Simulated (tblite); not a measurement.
# C4H8F3InO (In(THF)F3): GFN2-xTB

What is the electrostatic solvation energy at fixed shape (ddCOSMO, ε = 20.7) of C4H8F3InO (In(THF)F3) at GFN2-xTB? The job is set up through a Python script.

Program for the calculation: tblite 0.8.0.

4 further runs of the same task are left out: 1 that didn't finish, 3 set aside as unsound or not needed.

**1. Starting point**

C4H8F3InO: 17 atoms, total charge 0, spin state singlet. SMILES: `[F][In]([F])([F])<-[O]1CCCC1`. Geometry: a GFN2-xTB relaxation, a rough one for these elements and not checked as a minimum.

Some bond lengths: In1–O2 2.286 Å, O2–C3 1.424 Å, C3–C4 1.533 Å, C4–C5 1.541 Å, O2–C6 1.422 Å, C5–C6 1.528 Å, In1–F15 1.962 Å, In1–F16 1.964 Å, In1–F17 1.965 Å, C3–H7 1.098 Å, C3–H8 1.091 Å, C4–H9 1.091 Å, C4–H10 1.089 Å, C5–H11 1.092 Å, C5–H12 1.088 Å, C6–H13 1.091 Å. Some angles: In1–O2–C3 112.0°, In1–O2–C6 112.7°, C3–O2–C6 105.0°, O2–In1–F15 91.7°, O2–In1–F16 92.6°, O2–In1–F17 105.4°, F15–In1–F16 127.5°, F15–In1–F17 113.9°, F16–In1–F17 115.1°, O2–C3–C4 105.7°.

**2. A calculation of the kind “dissociation” at GFN2-xTB**

Contents of job.py:

```python
import json
import numpy as np
from tblite.interface import Calculator

symbols = ["In", "O", "C", "C", "C", "C", "H", "H", "H", "H", "H", "H", "H", "H", "F", "F", "F"]
numbers = np.array([49, 8, 6, 6, 6, 6, 1, 1, 1, 1, 1, 1, 1, 1, 9, 9, 9])
positions = np.array([  # bohr
    [0.381989, 0.608945, -4.414041],
    [1.060136, 1.695916, -0.287938],
    [2.377502, -0.225312, 1.057396],
    [0.357026, -2.133028, 1.874854],
    [-2.119214, -0.604202, 1.757521],
    [-1.226111, 2.057402, 1.078750],
    [3.288596, 0.659666, 2.698623],
    [3.817795, -1.017806, -0.186138],
    [0.290356, -3.717847, 0.558168],
    [0.740262, -2.855338, 3.762823],
    [-3.340771, -1.332843, 0.262181],
    [-3.152895, -0.629695, 3.535073],
    [-2.541871, 3.103459, -0.114121],
    [-0.786825, 3.165801, 2.778653],
    [4.024058, 0.413359, -5.075540],
    [-1.863648, 3.508258, -4.985116],
    [-1.306405, -2.696715, -4.301130],
])

def run(atoms, charge, uhf):
    calc = Calculator("GFN2-xTB", numbers[atoms], positions[atoms], charge=charge, uhf=uhf)
    calc.set("verbosity", 0)
    calc.add("spin-polarization", 1.0)
    return calc.singlepoint()

res = run(list(range(len(numbers))), 0, 0)
a, b = [0, 1, 2, 3, 4, 5, 6, 7, 8, 9, 11, 12, 13, 14, 15, 16], [10]  # atoms on either side of the bond
channels = [[0, 1, 0, 1], [1, 0, -1, 0]]  # charge and unpaired electrons of a, then of b
print(f"whole molecule: E = {res.get('energy'):.8f} Eh")
print("fragment a:", " ".join(symbols[i] for i in a), "  fragment b:", " ".join(symbols[i] for i in b))
de = []
for qa, na, qb, nb in channels:
    ea, eb = run(a, qa, na).get("energy"), run(b, qb, nb).get("energy")
    de.append(float(ea + eb - res.get("energy")))
    print(f"a({qa:+d}, {na}) + b({qb:+d}, {nb}): E(a) = {ea:.6f}, E(b) = {eb:.6f} Eh, snapping energy {de[-1] * 27.211386:.3f} eV")
out = {k: np.asarray(res.get(k)).tolist() for k in ("energy", "gradient", "charges", "dipole", "orbital-energies", "orbital-occupations")}
out.update(symbols=symbols, positions=(positions * 0.529177210903).tolist(), snap=de)
json.dump(out, open("results.json", "w"))
```

Launch:

```console
$ python job.py
```

The log of the run:

```text
whole molecule: E = -32.25254952 Eh
fragment a: In O C C C C H H H H H H H F F F   fragment b: H
a(+0, 1) + b(+0, 1): E(a) = -31.658786, E(b) = -0.429295 Eh, snapping energy 4.475 eV
a(+1, 0) + b(-1, 0): E(a) = -31.145011, E(b) = -0.610747 Eh, snapping energy 13.518 eV
```

It took 0.84 s on 1 thread of Intel Xeon at 2.50GHz (Skylake/Cascade Lake), shared host; peak memory 0.069 GiB.

**3. A calculation of the kind “dissociation” at GFN2-xTB (ddCOSMO ε = 20.7)**

Contents of job.py:

```python
import json
import numpy as np
from tblite.interface import Calculator

symbols = ["In", "O", "C", "C", "C", "C", "H", "H", "H", "H", "H", "H", "H", "H", "F", "F", "F"]
numbers = np.array([49, 8, 6, 6, 6, 6, 1, 1, 1, 1, 1, 1, 1, 1, 9, 9, 9])
positions = np.array([
    [0.202140, 0.322240, -2.335810],
    [0.561000, 0.897440, -0.152370],
    [1.258120, -0.119230, 0.559550],
    [0.188930, -1.128750, 0.992130],
    [-1.121440, -0.319730, 0.930040],
    [-0.648830, 1.088730, 0.570850],
    [1.740250, 0.349080, 1.428050],
    [2.020290, -0.538600, -0.098500],
    [0.153650, -1.967400, 0.295370],
    [0.391730, -1.510980, 1.991200],
    [-1.767860, -0.705310, 0.138740],
    [-1.668440, -0.333220, 1.870680],
    [-1.345100, 1.642280, -0.060390],
    [-0.416370, 1.675270, 1.470400],
    [2.129440, 0.218740, -2.685860],
    [-0.986200, 1.856490, -2.638010],
    [-0.691320, -1.427040, -2.276060],
]) / 0.529177210903

def run(atoms, charge, uhf):
    tb = Calculator("GFN2-xTB", numbers[atoms], positions[atoms], charge=charge, uhf=uhf)
    tb.set("verbosity", 0)
    tb.add("spin-polarization", 1.0)
    tb.add("ddX-solvation", 20.7, "cosmo")
    return tb.singlepoint()

sp = run(list(range(len(numbers))), 0, 0)
a, b = [1, 2, 3, 4, 5, 6, 7, 8, 9, 10, 11, 12, 13], [0, 14, 15, 16]  # atoms on either side of the bond
channels = [[0, 0, 0, 0], [1, 1, -1, 1], [-1, 1, 1, 1]]  # charge and unpaired electrons of a, then of b
print(f"whole molecule: E = {sp.get('energy'):.8f} Eh")
print("fragment a:", " ".join(symbols[i] for i in a), "  fragment b:", " ".join(symbols[i] for i in b))
de = []
for qa, na, qb, nb in channels:
    ea, eb = run(a, qa, na).get("energy"), run(b, qb, nb).get("energy")
    de.append(float(ea + eb - sp.get("energy")))
    print(f"a({qa:+d}, {na}) + b({qb:+d}, {nb}): E(a) = {ea:.6f}, E(b) = {eb:.6f} Eh, snapping energy {de[-1] * 27.211386:.3f} eV")
out = {k: np.asarray(sp.get(k)).tolist() for k in ("energy", "gradient", "charges", "dipole", "orbital-energies", "orbital-occupations")}
out.update(symbols=symbols, positions=(positions * 0.529177210903).tolist(), snap=de)
json.dump(out, open("results.json", "w"))
```

Launch:

```console
$ python job.py
```

The log of the run:

```text
whole molecule: E = -32.26888621 Eh
fragment a: O C C C C H H H H H H H H   fragment b: In F F F
a(+0, 0) + b(+0, 0): E(a) = -16.709562, E(b) = -15.494170 Eh, snapping energy 1.773 eV
a(+1, 1) + b(-1, 1): E(a) = -16.277769, E(b) = -15.882217 Eh, snapping energy 2.963 eV
a(-1, 1) + b(+1, 1): E(a) = -16.661564, E(b) = -14.919763 Eh, snapping energy 18.709 eV
```

Run time: 6 s. Hardware: 1 thread of Intel Xeon at 2.50GHz (Skylake/Cascade Lake), shared host; peak memory 0.069 GiB.

**4. Outcome**

At GFN2-xTB:

```
                                        quantity         value
                         gas phase: total energy  -32.25255 Eh
                        gas phase: dipole moment        6.56 D
                          gas phase: HOMO energy     -12.64 eV
                          gas phase: LUMO energy      -9.58 eV
                        gas phase: HOMO–LUMO gap       3.06 eV
             gas phase: largest force on an atom    0.015 eV/Å
                 ddCOSMO, ε = 20.7: total energy  -32.26889 Eh
                ddCOSMO, ε = 20.7: dipole moment        8.27 D
                  ddCOSMO, ε = 20.7: HOMO energy     -11.93 eV
                  ddCOSMO, ε = 20.7: LUMO energy      -9.90 eV
                ddCOSMO, ε = 20.7: HOMO–LUMO gap       2.03 eV
     ddCOSMO, ε = 20.7: largest force on an atom    0.621 eV/Å
energy change from gas to solvent at fixed shape     -0.445 eV
```

What this shows: The solvent model (ddCOSMO, ε = 20.7) lowers the energy by 0.44 eV (−42.9 kJ/mol) at the same shape. It holds the electrostatic part alone, without cavity or dispersion terms. The largest force (ddCOSMO, ε = 20.7) is 0.62 eV/Å: the shape isn't a stationary point for this species at this level.
